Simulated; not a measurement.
# La3Si2F: one candidate of a structure search, part 2 of 3

Aim: relax a trial structure of La3Si2F and see where it ends.

DFT PBE, scalar-relativistic, plane waves, PAW. Earlier steps stand in the parts before.

## Step 3: Rough relaxation on the coarse mesh

Input file input.yaml:

```yaml
crystal:
  lattice:
    - [-3.03586338, 3.03586338, 3.5495936]
    - [3.03586338, -3.03586338, 3.5495936]
    - [3.03586338, 3.03586338, -3.5495936]
  atoms:
    - { symbol: La, position: [0.5, 0.5, 0.0] }
    - { symbol: La, position: [0.5, 0.0, 0.5] }
    - { symbol: La, position: [0.0, 0.5, 0.5] }
    - { symbol: Si, position: [0.18809772, 0.18809772, 0.0] }
    - { symbol: Si, position: [0.81190228, 0.81190228, 0.0] }
    - { symbol: F, position: [0.0, 0.0, 0.0] }
basis:
  ecutwfc: 420
kpoints:
  mp_grid: { grid: [4, 4, 4] }
hamiltonian:
  xc: pbe
scf:
  occupations: { method: gaussian, width: 0.1 }
  lower_state_search: "off"
output:
  forces: true
  stress: true
  eigenvalues: true
relax:
  adjacent_minimum: "off"
  f_tol: 0.04
  max_steps: 70
  cell: { stress_tol: 0.4 }
```

On the command line:

```sh
> dft run input.yaml --threads 1 --pin off --max-ram 2560MiB --backend cpu --events-out ev --progress --plain --runs-dir out
```

Log:

```text
Warning: RAYON_NUM_THREADS=1 ignored (pool sized by the plan → 1); use --threads N
Engine: dft, x86_64-unknown-linux-gnu
Pseudopotentials: kind: paw
Pseudopotential: La, paw, valence charge 11, recommended cutoff 420 eV (normal), La.paw
Pseudopotential: Si, paw, valence charge 4, recommended cutoff 420 eV (normal), Si.paw
Pseudopotential: F, paw, valence charge 7, recommended cutoff 420 eV (normal), F.paw
Functional definition: PBE
  parameter kappa = 0.804
  parameter beta = 0.06672455060314922
  exchange = pbe_x(kappa = kappa, mu = beta*pi^2/3)
  correlation = pbe_c(beta = beta)
Crystal: 6 atoms, lattice volume = 130.859 Å³
Basis set: ecut = 420 eV, 2563 PW (Γ), exchange–correlation on 80×80×80 points (8 copies of the dense FFT grid, shifted against one another)
Bands: 30, of which v1, the nominal top of the filled ones, is band 24 counted from 1 (23 counted from 0)
Symmetry: 16 space group operations
Space group: I4/mmm (ITA 139), of the structure as read, at distance tolerance 5.1e-5 Å
k-points: 13 of 64
Non-local potential: La, projectors of the file, l = 0: 3, l = 1: 2, l = 2: 2, l = 3: 3
Non-local potential: Si, projectors of the file, l = 0: 2, l = 1: 2, l = 2: 2
Non-local potential: F, projectors of the file, l = 0: 2, l = 1: 2, l = 2: 1
PAW form: soft (Blöchl's): semilocal exchange-correlation on the pseudo side does not see the compensation charge
PAW one-centre angular grid: La, 590 points (default); XC on 64 Gauss nodes
PAW one-centre angular grid: Si, 110 points (default); XC on 64 Gauss nodes
PAW one-centre angular grid: F, 110 points (default); XC on 64 Gauss nodes
Initial density: superposition of atomic densities (neutral atoms: chi_scale 0, normalization atom), corrected by the library's trained network
Initial wavefunctions: pseudopotential atomic-orbital guess
Functional: x = pbe(κ = 0.804, μ = 0.2195149727645171), c = pbe(β = 0.06672455060314922)
SCF iter   1: F=—  HF=-20815.721608 eV  |F-HF|=—  |Δ(HF+E_count)|=         —  Δρ=1.71e-2  dr2=5.31e-1  ethr=1.77e-3  ⟨swp⟩=7.2  Hψ=2239  notcnv=0
preconditioner: auto → Kerker (q_TF=auto, 2.308 Å⁻¹)  [metal: Δε(μ)=0.090 eV  Ē_g=11.802 eV  σ=0.100 eV  W_gap=0.40  n_scr=26 (ndim 8)  ℏωp=20.5 eV  f_vac=0.000  D(μ)=4.38/eV (n_scr^D=26)]
SCF iter   2: F=—  HF=-20815.621046 eV  |F-HF|=—  |Δ(HF+E_count)|=   1.01e-1  Δρ=9.38e-3  dr2=1.25e-1  ethr=1.11e-3  ⟨swp⟩=3.2  Hψ=630  notcnv=0  defer=9
SCF iter   3: F=—  HF=-20815.596694 eV  |F-HF|=—  |Δ(HF+E_count)|=   2.44e-2  Δρ=2.03e-3  dr2=6.43e-3  ethr=2.60e-4  ⟨swp⟩=3.2  Hψ=715  notcnv=0  defer=9
SCF iter   4: F=—  HF=-20815.596827 eV  |F-HF|=—  |Δ(HF+E_count)|=   1.33e-4  Δρ=9.14e-4  dr2=9.78e-4  ethr=1.34e-5  ⟨swp⟩=2.0  Hψ=635  notcnv=0  defer=9
SCF iter   5: F=—  HF=-20815.596876 eV  |F-HF|=—  |Δ(HF+E_count)|=   4.91e-5  Δρ=3.21e-4  dr2=8.86e-5  ethr=2.04e-6  ⟨swp⟩=2.0  Hψ=680  notcnv=0  defer=9
SCF iter   6: F=—  HF=-20815.596836 eV  |F-HF|=—  |Δ(HF+E_count)|=   3.99e-5  Δρ=9.04e-5  dr2=1.53e-5  ethr=1.85e-7  ⟨swp⟩=2.1  Hψ=697  notcnv=0  defer=9
SCF iter   7: F=—  HF=-20815.596835 eV  |F-HF|=—  |Δ(HF+E_count)|=   1.26e-6  Δρ=3.29e-5  dr2=2.37e-6  ethr=3.19e-8  ⟨swp⟩=2.0  Hψ=681  notcnv=0  defer=9
SCF iter   8: F=—  HF=-20815.596834 eV  |F-HF|=—  |Δ(HF+E_count)|=   4.08e-7  Δρ=8.42e-6  dr2=1.43e-7  ethr=4.93e-9  ⟨swp⟩=2.1  Hψ=649  notcnv=0  defer=9
SCF iter   9: F=-20815.596834 eV  HF=-20815.596834 eV  |F-HF|=3.46e-9  |Δ(HF+E_count)|=   1.94e-8  Δρ=1.97e-6  dr2=7.69e-9  ethr=2.08e-10  ⟨swp⟩=12.2  Hψ=1959  notcnv=0
SCF 1 converged in 9 iterations: F = -20815.596834 eV  dr2 = 7.69e-9
relax step   1: F+E_penalty+E_count = -20815.59683415 eV  Δ(F+E_penalty+E_count) = +0.000e0 eV  max|allowed force component| = 1.901e1 eV/Å  Δτ_max = 0.0000 Å  P = +44.491 GPa  Ω = 130.859 Å³  (9 SCF iters, dr2 threshold 1.00e-7 eV, accepted)
Crystal: 6 atoms, lattice volume = 138.759 Å³
Basis set: ecut = 420 eV, 2725 PW (Γ), exchange–correlation on 80×80×80 points (8 copies of the dense FFT grid, shifted against one another)
Initial density: handed on by an earlier stage of this run
Initial wavefunctions: those handed on with the density
iter 1 solved again at ethr=7.24e-4 eV; its pass at ethr=3.10e-3 eV (dr2=3.48e-1 eV) is discarded
SCF iter   1: F=—  HF=-20820.569833 eV  |F-HF|=—  |Δ(HF+E_count)|=         —  Δρ=1.50e-2  dr2=3.56e-1  ethr=7.24e-4  ⟨swp⟩=1.0  Hψ=2787  notcnv=0
preconditioner: auto → Kerker (q_TF=auto, 2.286 Å⁻¹)  [metal: Δε(μ)=0.036 eV  Ē_g=11.535 eV  σ=0.100 eV  W_gap=0.20  n_scr=26 (ndim 8)  ℏωp=19.9 eV  f_vac=0.000  D(μ)=6.93/eV (n_scr^D=62)]
SCF iter   2: F=—  HF=-20820.490461 eV  |F-HF|=—  |Δ(HF+E_count)|=   7.94e-2  Δρ=6.97e-3  dr2=1.16e-1  ethr=7.24e-4  ⟨swp⟩=4.2  Hψ=785  notcnv=0
SCF iter   3: F=—  HF=-20820.455288 eV  |F-HF|=—  |Δ(HF+E_count)|=   3.52e-2  Δρ=2.68e-3  dr2=1.10e-2  ethr=2.42e-4  ⟨swp⟩=2.9  Hψ=602  notcnv=0
SCF iter   4: F=—  HF=-20820.452129 eV  |F-HF|=—  |Δ(HF+E_count)|=   3.16e-3  Δρ=6.99e-4  dr2=8.86e-4  ethr=2.30e-5  ⟨swp⟩=2.2  Hψ=778  notcnv=0
SCF iter   5: F=—  HF=-20820.452013 eV  |F-HF|=—  |Δ(HF+E_count)|=   1.17e-4  Δρ=2.43e-4  dr2=1.04e-4  ethr=1.85e-6  ⟨swp⟩=2.0  Hψ=623  notcnv=0
SCF iter   6: F=—  HF=-20820.451994 eV  |F-HF|=—  |Δ(HF+E_count)|=   1.89e-5  Δρ=7.08e-5  dr2=6.95e-6  ethr=2.16e-7  ⟨swp⟩=2.0  Hψ=665  notcnv=0
SCF iter   7: F=—  HF=-20820.451995 eV  |F-HF|=—  |Δ(HF+E_count)|=   9.10e-7  Δρ=2.82e-5  dr2=9.45e-7  ethr=1.45e-8  ⟨swp⟩=2.0  Hψ=707  notcnv=0
SCF iter   8: F=-20820.451995 eV  HF=-20820.451995 eV  |F-HF|=9.07e-9  |Δ(HF+E_count)|=   2.65e-9  Δρ=8.11e-6  dr2=1.12e-7  ethr=1.25e-9  ⟨swp⟩=10.3  Hψ=2269  notcnv=0
SCF 2 converged in 8 iterations: F = -20820.451995 eV  dr2 = 1.12e-7
relax step   2: F+E_penalty+E_count = -20820.45199467 eV  Δ(F+E_penalty+E_count) = -4.855e0 eV  max|allowed force component| = 9.759e0 eV/Å  Δτ_max = 0.0344 Å  P = +27.829 GPa  Ω = 138.759 Å³  energy of the carried Pulay correction = -3.435e-3 eV  (8 SCF iters, dr2 threshold 6.00e-7 eV, accepted)
Crystal: 6 atoms, lattice volume = 147.035 Å³
Basis set: ecut = 420 eV, 2893 PW (Γ), exchange–correlation on 80×80×80 points (8 copies of the dense FFT grid, shifted against one another)
iter 1 solved again at ethr=9.09e-4 eV; its pass at ethr=3.10e-3 eV (dr2=4.37e-1 eV) is discarded
SCF iter   1: F=—  HF=-20823.553947 eV  |F-HF|=—  |Δ(HF+E_count)|=         —  Δρ=1.11e-2  dr2=4.43e-1  ethr=9.09e-4  ⟨swp⟩=1.2  Hψ=3102  notcnv=0
preconditioner: auto → Kerker (q_TF=auto, 2.264 Å⁻¹)  [metal: Δε(μ)=0.034 eV  Ē_g=11.292 eV  σ=0.100 eV  W_gap=0.19  n_scr=26 (ndim 8)  ℏωp=19.4 eV  f_vac=0.000  D(μ)=8.64/eV (n_scr^D=80)]
SCF iter   2: F=—  HF=-20823.470883 eV  |F-HF|=—  |Δ(HF+E_count)|=   8.31e-2  Δρ=6.52e-3  dr2=1.40e-1  ethr=9.09e-4  ⟨swp⟩=3.7  Hψ=521  notcnv=0
SCF iter   3: F=—  HF=-20823.431119 eV  |F-HF|=—  |Δ(HF+E_count)|=   3.98e-2  Δρ=1.61e-3  dr2=6.87e-3  ethr=2.91e-4  ⟨swp⟩=2.8  Hψ=590  notcnv=0
SCF iter   4: F=—  HF=-20823.429742 eV  |F-HF|=—  |Δ(HF+E_count)|=   1.38e-3  Δρ=6.66e-4  dr2=8.49e-4  ethr=1.43e-5  ⟨swp⟩=2.2  Hψ=761  notcnv=0  defer=1
SCF iter   5: F=—  HF=-20823.429673 eV  |F-HF|=—  |Δ(HF+E_count)|=   6.93e-5  Δρ=2.45e-4  dr2=9.31e-5  ethr=1.77e-6  ⟨swp⟩=2.0  Hψ=614  notcnv=0  defer=1
SCF iter   6: F=—  HF=-20823.429751 eV  |F-HF|=—  |Δ(HF+E_count)|=   7.81e-5  Δρ=7.36e-5  dr2=7.82e-6  ethr=1.94e-7  ⟨swp⟩=2.0  Hψ=658  notcnv=0  defer=1
SCF iter   7: F=—  HF=-20823.429752 eV  |F-HF|=—  |Δ(HF+E_count)|=   1.56e-6  Δρ=5.38e-5  dr2=2.85e-6  ethr=1.63e-8  ⟨swp⟩=2.0  Hψ=668  notcnv=0  defer=1
SCF iter   8: F=-20823.429752 eV  HF=-20823.429752 eV  |F-HF|=4.36e-9  |Δ(HF+E_count)|=   4.07e-7  Δρ=1.01e-5  dr2=1.84e-7  ethr=1.25e-9  ⟨swp⟩=9.5  Hψ=2716  notcnv=0
SCF 3 converged in 8 iterations: F = -20823.429752 eV  dr2 = 1.84e-7
relax step   3: F+E_penalty+E_count = -20823.42975185 eV  Δ(F+E_penalty+E_count) = -2.978e0 eV  max|allowed force component| = 4.226e0 eV/Å  Δτ_max = 0.0399 Å  P = +16.526 GPa  Ω = 147.035 Å³  energy of the carried Pulay correction = -6.826e-3 eV  (8 SCF iters, dr2 threshold 6.00e-7 eV, accepted)
[... from here on, the SCF cycles and remarks between the steps are left out ...]
relax step   4: F+E_penalty+E_count = -20825.02037897 eV  Δ(F+E_penalty+E_count) = -1.591e0 eV  max|allowed force component| = 1.937e0 eV/Å  Δτ_max = 0.0269 Å  P = +9.364 GPa  Ω = 155.013 Å³  energy of the carried Pulay correction = -9.910e-3 eV  (8 SCF iters, dr2 threshold 6.00e-7 eV, accepted)
relax step   5: F+E_penalty+E_count = -20825.86310446 eV  Δ(F+E_penalty+E_count) = -8.427e-1 eV  max|allowed force component| = 8.835e-1 eV/Å  Δτ_max = 0.0228 Å  P = +4.342 GPa  Ω = 162.208 Å³  energy of the carried Pulay correction = -1.255e-2 eV  (8 SCF iters, dr2 threshold 6.00e-7 eV, accepted)
relax step   6: F+E_penalty+E_count = -20826.21076643 eV  Δ(F+E_penalty+E_count) = -3.477e-1 eV  max|allowed force component| = 4.920e-1 eV/Å  Δτ_max = 0.0217 Å  P = +0.785 GPa  Ω = 166.767 Å³  energy of the carried Pulay correction = -1.416e-2 eV  (8 SCF iters, dr2 threshold 6.00e-7 eV, accepted)
relax step   7: F+E_penalty+E_count = -20826.26340142 eV  Δ(F+E_penalty+E_count) = -5.263e-2 eV  max|allowed force component| = 3.234e-1 eV/Å  Δτ_max = 0.0173 Å  P = -0.053 GPa  Ω = 166.329 Å³  energy of the carried Pulay correction = -1.400e-2 eV  (7 SCF iters, dr2 threshold 6.00e-7 eV, accepted)
relax step   8: F+E_penalty+E_count = -20826.28238438 eV  Δ(F+E_penalty+E_count) = -1.898e-2 eV  max|allowed force component| = 1.677e-1 eV/Å  Δτ_max = 0.0196 Å  P = -0.057 GPa  Ω = 163.940 Å³  energy of the carried Pulay correction = -1.316e-2 eV  (7 SCF iters, dr2 threshold 6.00e-7 eV, accepted)
relax step   9: F+E_penalty+E_count = -20826.28187464 eV  Δ(F+E_penalty+E_count) = +5.097e-4 eV  max|allowed force component| = 1.672e-1 eV/Å  Δτ_max = 0.0206 Å  P = -0.153 GPa  Ω = 164.351 Å³  energy of the carried Pulay correction = -1.331e-2 eV  (6 SCF iters, dr2 threshold 6.00e-7 eV, rejected (line search))
relax step  10: F+E_penalty+E_count = -20826.28478199 eV  Δ(F+E_penalty+E_count) = -2.398e-3 eV  max|allowed force component| = 1.183e-2 eV/Å  Δτ_max = 0.0102 Å  P = -0.019 GPa  Ω = 163.727 Å³  energy of the carried Pulay correction = -1.309e-2 eV  (8 SCF iters, accepted)
relax step  11: F+E_penalty+E_count = -20826.60079859 eV  Δ(F+E_penalty+E_count) = -3.160e-1 eV  max|allowed force component| = 1.574e-1 eV/Å  Δτ_max = 0.0000 Å  P = +2.007 GPa  Ω = 163.727 Å³  stress off target by 4.75e0 GPa  SCF on the basis re-selected at this cell (its energy is not comparable with the rows above)  (8 SCF iters)
relax step  12: F+E_penalty+E_count = -20826.67605713 eV  Δ(F+E_penalty+E_count) = -7.526e-2 eV  max|allowed force component| = 8.987e-2 eV/Å  Δτ_max = 0.0192 Å  P = +0.925 GPa  Ω = 166.685 Å³  energy of the carried Pulay correction = -1.409e-3 eV  (8 SCF iters, dr2 threshold 6.00e-7 eV, accepted)
relax step  13: F+E_penalty+E_count = -20826.72015407 eV  Δ(F+E_penalty+E_count) = -4.410e-2 eV  max|allowed force component| = 3.825e-2 eV/Å  Δτ_max = 0.0434 Å  P = +0.057 GPa  Ω = 168.496 Å³  energy of the carried Pulay correction = -2.128e-3 eV  (8 SCF iters, dr2 threshold 6.00e-7 eV, accepted)
relax step  14: F+E_penalty+E_count = -20826.72205256 eV  Δ(F+E_penalty+E_count) = -1.898e-3 eV  max|allowed force component| = 4.158e-3 eV/Å  Δτ_max = 0.0044 Å  P = +0.067 GPa  Ω = 167.993 Å³  energy of the carried Pulay correction = -1.706e-3 eV  (7 SCF iters, dr2 threshold 4.58e-7 eV, accepted)
iter 1 solved again at ethr=1.26e-7 eV; its pass at ethr=3.10e-3 eV (dr2=6.03e-5 eV) is discarded
SCF iter   1: F=—  HF=-20826.726023 eV  |F-HF|=—  |Δ(HF+E_count)|=         —  Δρ=2.32e-4  dr2=1.21e-5  ethr=1.26e-7  ⟨swp⟩=5.5  Hψ=3432  notcnv=0
preconditioner: auto → Kerker (q_TF=auto, 2.214 Å⁻¹)  [metal: Δε(μ)=0.008 eV  Ē_g=9.644 eV  σ=0.100 eV  W_gap=0.04  n_scr=26 (ndim 8)  ℏωp=17.4 eV  f_vac=0.000  D(μ)=7.00/eV (n_scr^D=60)]
SCF iter   2: F=—  HF=-20826.726093 eV  |F-HF|=—  |Δ(HF+E_count)|=   7.01e-5  Δρ=1.12e-4  dr2=3.53e-6  ethr=2.53e-8  ⟨swp⟩=2.0  Hψ=605  notcnv=0
SCF iter   3: F=—  HF=-20826.726173 eV  |F-HF|=—  |Δ(HF+E_count)|=   7.93e-5  Δρ=4.82e-5  dr2=4.68e-7  ethr=7.35e-9  ⟨swp⟩=2.0  Hψ=607  notcnv=0
SCF iter   4: F=—  HF=-20826.726176 eV  |F-HF|=—  |Δ(HF+E_count)|=   3.45e-6  Δρ=2.72e-6  dr2=1.54e-8  ethr=9.74e-10  ⟨swp⟩=2.1  Hψ=648  notcnv=0
SCF iter   5: F=—  HF=-20826.726176 eV  |F-HF|=—  |Δ(HF+E_count)|=   2.01e-9  Δρ=1.26e-6  dr2=4.28e-9  ethr=8.00e-12  ⟨swp⟩=8.2  Hψ=1797  notcnv=0
SCF iter   6: F=-20826.726176 eV  HF=-20826.726176 eV  |F-HF|=1.38e-10  |Δ(HF+E_count)|=  2.62e-10  Δρ=6.40e-7  dr2=1.02e-9  ethr=8.00e-12  ⟨swp⟩=4.8  Hψ=1416  notcnv=0
SCF 15 converged in 6 iterations: F = -20826.726176 eV  dr2 = 1.02e-9
relax step  15: F+E_penalty+E_count = -20826.72617611 eV  Δ(F+E_penalty+E_count) = -4.124e-3 eV  max|allowed force component| = 4.040e-3 eV/Å  Δτ_max = 0.0000 Å  P = +0.087 GPa  Ω = 167.993 Å³  stress off target by 2.02e-1 GPa  SCF on the basis re-selected at this cell (its energy is not comparable with the rows above)  (6 SCF iters)
basis re-selected at this cell: Δ(F+E_penalty+E_count) = -4.124e-3 eV, ΔP = +0.020 GPa vs the last step (what re-selecting the basis moved, of the pressure what is left beyond the Pulay correction that the steps carried, after the strain that the cell walked since its last selection, with what the two solves' SCF thresholds leave and, on support functions, any second-order correction that the steps lacked; it is no measure of the basis error at this ecutwfc). This SCF's stress stands 2.02e-1 GPa from its target on what of the cell is left free (relax.cell.stress_tol is 4.00e-1 GPa) and its largest allowed force component is 4.04e-3 eV/Å (relax.f_tol is 4.00e-2 eV/Å): within both
SCF converged after 6 iterations
Free energy (F): -20826.726176 eV
Harris-Foulkes:  -20826.726176 eV  (|F-HF|=1.38e-10)
Internal energy: -20826.691174 eV  (E = F + TS)
E sigma→0 (E₀):  -20826.708675 eV
Entropy (-TS):   -0.035002 eV (-5.834 meV/atom)
Fermi energy:    9.041534 eV
--- Per-component energies (eV) ---
  E_band       = -202.448763
  E_kinetic    = 867.097007
  E_local      = -2150.190836  (includes V_loc(G=0)·N_el)
  E_nonlocal   = 414.475194
  E_hartree    = 781.830438
  E_xc         = -607.101826
  E_vxc        = -637.225984  (∫ρ·V_xc dr)
  E_paw        = -17475.187361  (= ΣΔE_a)
  E_vpaw       = -260.266492  (= ΣTr[D̂ρ^β])
  E_aug_tail   = 0.002039  (compensation charges beyond the density's cutoff)
  E_ewald      = -2657.615828
  E_smearing   = -0.035002  (= −TS)
  E_closure    = 0.000000  (closes the sum)
  Σ components = -20826.726176   (vs F -20826.726176, Δ=0.00e0)
--- Forces (eV/Å), atoms counted from 1 ---
  atom   1  La    -0.00000000     0.00000000     0.00000000
  atom   2  La     0.00000000     0.00000000    -0.00000000
  atom   3  La     0.00000000     0.00000000    -0.00000000
  atom   4  Si     0.00000000    -0.00000000     0.00404012
  atom   5  Si     0.00000000     0.00000000    -0.00404012
  atom   6  F      0.00000000     0.00000000    -0.00000000
  max |Σ_I F_I| component: 3.47e-18 eV/Å
--- Stress (GPa, compression-positive) ---
        0.029905       0.000000       0.000000
        0.000000       0.029905      -0.000000
        0.000000       0.000000       0.201603
  P = ⅓ Tr σ = 0.0871 GPa (0.871 kbar)
--- Band table (eV; the first three rows and the last of 13) ---
  k-point 0: bands = ["-24.4784", "-24.2878", "-22.8942", "-16.6502", "-9.6046", "-9.6046", "-8.1408", "-8.0131", "-8.0131", "-7.9607", "-7.0832", "-5.4868", "-5.4868", "-0.1177", "1.7341", "2.0251", "2.0251", "5.0522", "6.0791", "6.0791", "6.6956", "7.7610", "8.1013", "8.9826", "9.6820", "9.6820", "10.1070", "10.1095", "10.1095", "10.3273"]
  k-point 1: bands = ["-24.4035", "-24.3012", "-22.9930", "-16.6635", "-9.1389", "-9.1383", "-8.0570", "-8.0492", "-7.9807", "-7.9422", "-7.1851", "-6.1917", "-6.1864", "-0.1799", "1.7524", "1.8446", "2.0992", "4.6794", "6.4256", "7.1844", "7.2477", "8.0428", "8.4444", "9.0895", "9.6379", "9.6423", "9.8609", "10.0406", "10.0484", "10.1618"]
  k-point 2: bands = ["-24.3171", "-24.3145", "-23.1029", "-16.6769", "-8.2783", "-8.2778", "-8.0923", "-8.0005", "-7.9295", "-7.8566", "-7.3149", "-7.2747", "-7.2724", "-0.2403", "1.6342", "1.6569", "2.3741", "4.4927", "6.6913", "6.8380", "8.4195", "8.7570", "9.1570", "9.2139", "9.5944", "9.6012", "9.9367", "10.0585", "10.0882", "10.1095"]
  k-point 12: bands = ["-24.4754", "-24.2903", "-22.8945", "-16.6500", "-9.6100", "-9.6100", "-8.2461", "-8.0120", "-8.0120", "-7.8966", "-7.0610", "-5.4857", "-5.4857", "-0.2097", "2.0152", "2.0152", "2.7422", "4.1659", "6.8763", "7.5362", "7.7883", "7.7883", "7.9247", "7.9247", "8.1293", "8.4195", "9.0395", "9.0395", "9.3926", "10.1418"]
--- Relaxed structure (13 steps of the walk, 12 accepted, 2 SCFs on fresh bases) ---
  F+E_penalty+E_count = -20826.72617611 eV   max|allowed force component| = 4.040e-3 eV/Å   (the final SCF, on the basis selected at the relaxed cell)
  cell:  # Å, volume = 167.9934 Å³
    - [-2.9675379257826493, 2.9675379257826493, 4.7691342515762525]
    - [2.9675379257826493, -2.9675379257826493, 4.7691342515762525]
    - [2.9675379257826493, 2.9675379257826493, -4.7691342515762525]
  atoms:
    - { symbol: La, position: [0.5, 0.5, -3.9114561944247425e-34] }
    - { symbol: La, position: [0.5, -1.0181467652010451e-19, 0.5] }
    - { symbol: La, position: [-1.0181467652010493e-19, 0.5, 0.5] }
    - { symbol: Si, position: [0.22469472818998895, 0.22469472818998895, 7.579899802785647e-35] }
    - { symbol: Si, position: [0.7753052718100113, 0.7753052718100113, 2.42959223355811e-34] }
    - { symbol: F, position: [-1.0181467652010462e-19, -1.0181467652010441e-19, 2.217206277329613e-34] }
```

Run time: 3.4 min. Hardware: 1 thread of AMD EPYC (Zen 3), shared host; peak memory 0.48 GiB.

Relaxation path:

| step | E - E(step 1) (eV/cell) | largest force component (eV/Å) | pressure (GPa) | volume (Å³) |
| --- | --- | --- | --- | --- |
| 1 | 0.0000 | 19.0135 | 44.49 | 130.86 |
| 2 | -4.8552 | 9.7589 | 27.83 | 138.76 |
| 3 | -7.8329 | 4.2260 | 16.53 | 147.03 |
| 4 | -9.4235 | 1.9372 | 9.36 | 155.01 |
| 5 | -10.2663 | 0.8835 | 4.34 | 162.21 |
| 6 | -10.6139 | 0.4920 | 0.79 | 166.77 |
| 7 | -10.6666 | 0.3234 | -0.05 | 166.33 |
| 8 | -10.6855 | 0.1677 | -0.06 | 163.94 |
| 9 | -10.6850 | 0.1672 | -0.15 | 164.35 |
| 10 | -10.6879 | 0.0118 | -0.02 | 163.73 |
| 11 | -11.0040 | 0.1574 | 2.01 | 163.73 |
| 12 | -11.0792 | 0.0899 | 0.93 | 166.69 |
| 13 | -11.1233 | 0.0382 | 0.06 | 168.50 |
| 14 | -11.1252 | 0.0042 | 0.07 | 167.99 |
| 15 | -11.1293 | 0.0040 | 0.09 | 167.99 |

Step 1 is the start. Steps 11, 15 each repeat the geometry before them on a plane-wave basis chosen anew, so the energy can jump there without any move. Step 9 was tried and not accepted.

Lengths and angles in the start's conventional setting:

|  | before | after | change |
| --- | --- | --- | --- |
| a (Å) | 6.072 | 5.935 | -2.3 % |
| b (Å) | 6.072 | 5.935 | -2.3 % |
| c (Å) | 7.099 | 9.538 | +34.4 % |
| volume (Å³/atom) | 21.81 | 28.00 | +28.4 % |
| shortest distance (Å) | 1.335 | 2.143 | +60.5 % |
| space group (0.01 Å) | I4/mmm | I4/mmm | same |


Forces and stress were held to the start's 16 operations: a distortion of lower symmetry was not tested.

(Continued in part 3 of 3.)
